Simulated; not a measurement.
# CuF2, rutile type: two electronic states of one cell

An SCF can end in more than one state. Here CuF2, rutile type, a known structure type filled with other elements, at an estimated volume, is run from each state found earlier: which lies lowest, and what else changes?

All numbers below are computed with an electronic-structure code (DFT, r2SCAN, plane waves, PAW).

### 1 Geometry

It takes space group P4_2/mnm (No. 136, tetragonal). Conventional cell: a = 4.801 Å, b = 4.801 Å, c = 3.156 Å, α = 90.00°, β = 90.00°, γ = 90.00°. Cu (site symmetry mmm) is surrounded by 6 F at 2.06 Å. F (site symmetry m2m) has 3 Cu at 2.06 Å as nearest neighbours.

As a file:

```
Cu F
1.0
     4.80088    0.00000    0.00000
     0.00000    4.80088    0.00000
     0.00000    0.00000    3.15586
Cu F
2 4
Direct
  0.00000 0.00000 0.00000
  0.50000 0.50000 0.50000
  0.30400 0.30400 0.00000
  0.69600 0.69600 0.00000
  0.80400 0.19600 0.50000
  0.19600 0.80400 0.50000
```

The states: A, Cu1 up, Cu2 down (collinear spin); B, Cu1 up, Cu2 up (collinear spin). Each run reads its own saved solution as saved_state.

### 2 Run from state A

The input, input.yaml:

```yaml
crystal:
  lattice:
    - [4.80087593, 0.0, 0.0]
    - [0.0, 4.80087593, 0.0]
    - [0.0, 0.0, 3.15586384]
  atoms:
    - { symbol: Cu, position: [0.0, 0.0, 0.0], spin: 1.0 }
    - { symbol: Cu, position: [0.5, 0.5, 0.5], spin: -1.0 }
    - { symbol: F, position: [0.304, 0.304, 0.0] }
    - { symbol: F, position: [0.696, 0.696, 0.0] }
    - { symbol: F, position: [0.804, 0.196, 0.5] }
    - { symbol: F, position: [0.196, 0.804, 0.5] }
kpoints:
  mp_grid: { grid: [5, 5, 7], shift: [0, 0, 0] }
magnetization:
  spin_polarized: true
scf:
  occupations: { method: gaussian, width: 0.0771 }
  lower_state_search: "off"
  max_iter: 200
hamiltonian:
  pseudopotentials: { kind: paw }
  xc: r2scan
basis:
  ecutwfc: 500
  fft_grid_basis: typed
output:
  forces: true
  stress: true
  eigenvalues: true
  bader: true
  populations: true
  elf: true
  write_potential: true
  volumetric_format: npy
  dos:
    e_range: [-12, 8]
    de: 0.05
    projected: { site_lists: { Cu: [Cu], F: [F] } }
checkpoint:
  read: saved_state
```

### 4 Run from state B

input.yaml, as its differences from that of step 2:

```diff
@@ -7,3 +7,3 @@
     - { symbol: Cu, position: [0.0, 0.0, 0.0], spin: 1.0 }
-    - { symbol: Cu, position: [0.5, 0.5, 0.5], spin: -1.0 }
+    - { symbol: Cu, position: [0.5, 0.5, 0.5], spin: 1.0 }
     - { symbol: F, position: [0.304, 0.304, 0.0] }
@@ -14,2 +14,16 @@
   mp_grid: { grid: [5, 5, 7], shift: [0, 0, 0] }
+  band_path:
+    path:
+      - [0.0, 0.0, 0.0]
+      - [0.0, 0.5, 0.0]
+      - [0.5, 0.5, 0.0]
+      - [0.0, 0.0, 0.0]
+      - [0.0, 0.0, 0.5]
+      - [0.0, 0.5, 0.5]
+      - [0.5, 0.5, 0.5]
+      - [0.0, 0.0, 0.5]
+      - [0.0, 0.5, 0.0]
+      - [0.0, 0.5, 0.5]
+      - [0.5, 0.5, 0.0]
+    npoints: 6
 magnetization:
```

(Steps that only read results are left out.)

**Question.** What will these runs give? Wanted: for each run, free energy; largest site moment; size of the net moment; gap; pressure; largest force.

As calculated:

| state | free energy (meV/atom) | largest site moment (μB) | size of the net moment (μB/cell) | gap (eV) | pressure (GPa) | largest force (eV/Å) | SCF cycles |
| --- | --- | --- | --- | --- | --- | --- | --- |
| A | 26.5 | 0.75 | 0.00 | 0.10 | -8.0 | 0.88 | 12 |
| B | 0.0 | 0.77 | 2.00 | half-metal | -8.4 | 0.27 | 12 |

What this shows: State B wins by 26.5 meV per atom over A. They differ in kind: A is gapped, B is a half-metal. Every run converged, so convergence alone does not show that a state is the lowest.

Limits of this run: a 3d oxide or halide that comes out metallic without a U or exact exchange, which may be an insulator in nature; a band edge lies within two smearing widths of the Fermi level; the gap is not wide against the smearing.

Timing: of two timed runs behind this (inputs of 6 atoms), the shorter took 98 s of wall time and the longer 1.7 min, on one thread (processor not recorded). The program was a development build.
